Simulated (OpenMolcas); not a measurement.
# Tc⁵⁺ with 6 ligands (chloride): CASSCF and CASPT2 levels and susceptibility, part 2 of 2

Which state of Tc⁵⁺ lies lowest among these ligands, how large is the field, and what χT follows?

OpenMolcas 26.06; ANO-RCC-VTZP, DKH2, active space 2 electrons in 5 orbitals (4d), orbitals: per spin and parity. Surroundings: 6 ligands (chloride) in octahedron coordination (Oh) at 2.44 Å. A charge of +0.167 e stands 3.2 Å behind each ligand. Ligand basis ANO-RCC-VDZP. The steps go on from the part before.

## Step 7: CASPT2: IPEA 0, imaginary shift 0.1 (closed shells correlated: 4s 4p of the metal, with ligand shells; the Frozen line counts the rest)

Input file a.inp:

```
>>> COPY JOB001 $Project.JobIph
&CASPT2
Multistate=10 1 2 3 4 5 6 7 8 9 10
NoMult
Frozen=23 21
IPEA=0.0
Imaginary=0.1
MaxIter=60
WThr=0.0 0.3 0.05
PrWF=0.5
NoMix
>>> COPY JOB002 $Project.JobIph
&CASPT2
Multistate=15 1 2 3 4 5 6 7 8 9 10 11 12 13 14 15
NoMult
Frozen=23 21
IPEA=0.0
Imaginary=0.1
MaxIter=60
WThr=0.0 0.3 0.05
PrWF=0.5
NoMix
```

The program printed:

```text
Orbital specifications:
      -----------------------

      Symmetry species                           1   2
                                                ag  au
      Frozen orbitals                           23  21
      Inactive orbitals                         13  15
      Active orbitals                            5   0
      Secondary orbitals                        49  50
      Deleted orbitals                           0   0
      Number of basis functions                 90  86
Type of calculation                        SS-CASPT2
      Fock operator                              state-specific
      IPEA shift                                 0.00
      Real shift                                 0.00
      Imaginary shift                            0.10
      The input orbitals will be transformed to quasi-canonical
Reference energy:       -7048.3031964331
      E2 (Non-variational):      -1.5971982063
      Shift correction:          -0.0049535770
      E2 (Variational):          -1.6021517832
      Total energy:           -7049.9053482163
      Residual norm:              0.0000004084
      Reference weight:           0.57824
      Contributions to the CASPT2 correlation energy
      Active & Virtual Only:         -0.0048757844
      One Inactive Excited:          -0.1796348810
      Two Inactive Excited:          -1.4126875409
Reference energy:       -7048.3031964331
      E2 (Non-variational):      -1.5971983087
      Shift correction:          -0.0049535784
      E2 (Variational):          -1.6021518872
      Total energy:           -7049.9053483203
      Residual norm:              0.0000004084
      Reference weight:           0.57824
      Contributions to the CASPT2 correlation energy
      Active & Virtual Only:         -0.0048757866
      One Inactive Excited:          -0.1796349609
      Two Inactive Excited:          -1.4126875613
::    CASPT2 Root  1     Total energy:  -7049.90534822
::    CASPT2 Root  2     Total energy:  -7049.90534832
::    CASPT2 Root  3     Total energy:  -7049.90535707
::    CASPT2 Root  4     Total energy:  -7049.78240650
::    CASPT2 Root  5     Total energy:  -7049.78242198
::    CASPT2 Root  6     Total energy:  -7049.78243397
::    CASPT2 Root  7     Total energy:  -7049.76350933
::    CASPT2 Root  8     Total energy:  -7049.76351039
::    CASPT2 Root  9     Total energy:  -7049.76349531
::    CASPT2 Root 10     Total energy:  -7049.65050569
Orbital specifications:
      -----------------------

      Symmetry species                           1   2
                                                ag  au
      Frozen orbitals                           23  21
      Inactive orbitals                         13  15
      Active orbitals                            5   0
      Secondary orbitals                        49  50
      Deleted orbitals                           0   0
      Number of basis functions                 90  86
Type of calculation                        SS-CASPT2
      Fock operator                              state-specific
      IPEA shift                                 0.00
      Real shift                                 0.00
      Imaginary shift                            0.10
      The input orbitals will be transformed to quasi-canonical
Reference energy:       -7048.2607619331
      E2 (Non-variational):      -1.6162520965
      Shift correction:          -0.0049076844
      E2 (Variational):          -1.6211597809
      Total energy:           -7049.8819217140
      Residual norm:              0.0000009559
      Reference weight:           0.57402
      Contributions to the CASPT2 correlation energy
      Active & Virtual Only:         -0.0090777341
      One Inactive Excited:          -0.1791352583
      Two Inactive Excited:          -1.4280391041
Reference energy:       -7048.2607619324
      E2 (Non-variational):      -1.6162524200
      Shift correction:          -0.0049077297
      E2 (Variational):          -1.6211601497
      Total energy:           -7049.8819220821
      Residual norm:              0.0000009558
      Reference weight:           0.57402
      Contributions to the CASPT2 correlation energy
      Active & Virtual Only:         -0.0090777904
      One Inactive Excited:          -0.1791352703
      Two Inactive Excited:          -1.4280393592
::    CASPT2 Root  1     Total energy:  -7049.88192171
::    CASPT2 Root  2     Total energy:  -7049.88192208
::    CASPT2 Root  3     Total energy:  -7049.88192602
::    CASPT2 Root  4     Total energy:  -7049.88266961
::    CASPT2 Root  5     Total energy:  -7049.88144020
::    CASPT2 Root  6     Total energy:  -7049.85063403
::    CASPT2 Root  7     Total energy:  -7049.77701379
::    CASPT2 Root  8     Total energy:  -7049.77655632
::    CASPT2 Root  9     Total energy:  -7049.77233643
::    CASPT2 Root 10     Total energy:  -7049.76221196
::    CASPT2 Root 11     Total energy:  -7049.77575225
::    CASPT2 Root 12     Total energy:  -7049.77591434
::    CASPT2 Root 13     Total energy:  -7049.65132549
::    CASPT2 Root 14     Total energy:  -7049.65132550
::    CASPT2 Root 15     Total energy:  -7049.63035185
```

Time for this run: 2.1 min (1 thread of Arm Neoverse V2, shared host).

SS-CASPT2: lowest energy less the reference's lowest, -1.6022 hartree; reference weights 0.547 to 0.578.

Spin-free states, with their symmetry labels:

```
state  degeneracy  E (cm-1)
  3T1           3         0
   1E           2      5113
  1T2           3      5142
  1A1           1     12009
  3T2           3     26980
  1T1           3     28542
  1T2           3     29422
  3T1           3     31132
   1E           2     55752
  3A2           1     55932
  1A1           1     60355
```

With spin-orbit coupling:

| E (cm-1) | Degeneracy | Label | 2S+1 |
| --- | --- | --- | --- |
| 0 | 2 | E | 3 |
| 34 | 3 |  | 3 |
| 1140 | 3 |  | 3 |
| 1560 | 1 |  | 3 |
| 5820 | 3 | T2 | 1 |
| 5830 | 2 | E | 1 |
| 12740 | 1 | A1 | 1 |
| 27190 | 1 |  | 3 |
| 27380 | 3 |  | 3 |
| 27730 | 3 |  | 3 |
| 27810 | 2 | E | 3 |
| 29110 | 3 |  | 1 |
| 30140 | 3 | T2 | 1 |
| 31200 | 1 | A1 | 3 |
| 31590 | 3 | T1 | 3 |
| 32160 | 2 | E | 3 |
| 32240 | 3 | T2 | 3 |
| 56460 | 2 | E | 1 |
| 56640 | 3 |  | 3 |
| 61070 | 1 | A1 | 1 |

Powder χT (cm³ K/mol): 0.01 at 2 K, 0.03 at 5 K, 0.07 at 10 K, 0.12 at 20 K, 0.18 at 50 K, 0.22 at 100 K, 0.26 at 150 K, 0.30 at 200 K, 0.33 at 250 K, 0.37 at 300 K.

## Step 8: The methods side by side

A. CASSCF
B. SS-CASPT2, IPEA 0.25, imaginary shift 0.1 (closed shells correlated: 4s 4p of the metal, with ligand shells; the Frozen line counts the rest)
C. SS-CASPT2, IPEA 0, imaginary shift 0.1 (closed shells correlated: 4s 4p of the metal, with ligand shells; the Frozen line counts the rest)

```csv
method,ground state,first state of that spin (cm-1),first gap with spin-orbit (cm-1),χT at 300 K
A,3T1,3T2 22920,27.9,0.38
B,3T1,3T2 27540,31.0,0.36
C,3T1,3T2 26980,34.0,0.37
```

## Step 9: Summary of results

This closing draws on all 2 parts.

```
                                            quantity                                                                                                                                          value
                                              method  SS-CASPT2, IPEA 0.25, imaginary shift 0.1 (closed shells correlated: 4s 4p of the metal, with ligand shells; the Frozen line counts the rest)
                              spin-free ground state                                                                                                                3T1, 3-fold in its orbital part
first state of the same spin within the active space                                                                                                                              3T2 at 27500 cm⁻¹
                                        lowest level                                                                                                                 2-fold E, g = 0.00, 0.00, 0.00
                                          next level                                                                                                                                      31.0 cm⁻¹
                                         χT at 300 K                                                                                                                                 0.36 cm³ K/mol
                           effective moment at 300 K                                                                                                                                        1.71 μB
```

Cost by method:

```
                                              method  time of its own steps  time with the reference
                                           A. CASSCF                   44 s                     44 s
B. SS-CASPT2, IPEA 0.25, imaginary shift 0.1, +4s 4p                  2 min                  2.8 min
   C. SS-CASPT2, IPEA 0, imaginary shift 0.1, +4s 4p                2.1 min                  2.8 min
```

Times are of one thread on a shared host.

What this shows: The spin-free ground state (3T1) is 3-fold and keeps the highest spin of the shell. χT at 300 K is 0.36, against 1.00 cm³ K/mol for the spin alone, so spin-orbit coupling lowers it. CASPT2 does not keep the components of a term degenerate, and the means are used. The bonds are covalent and no ligand orbital is active, so the numbers are rough.
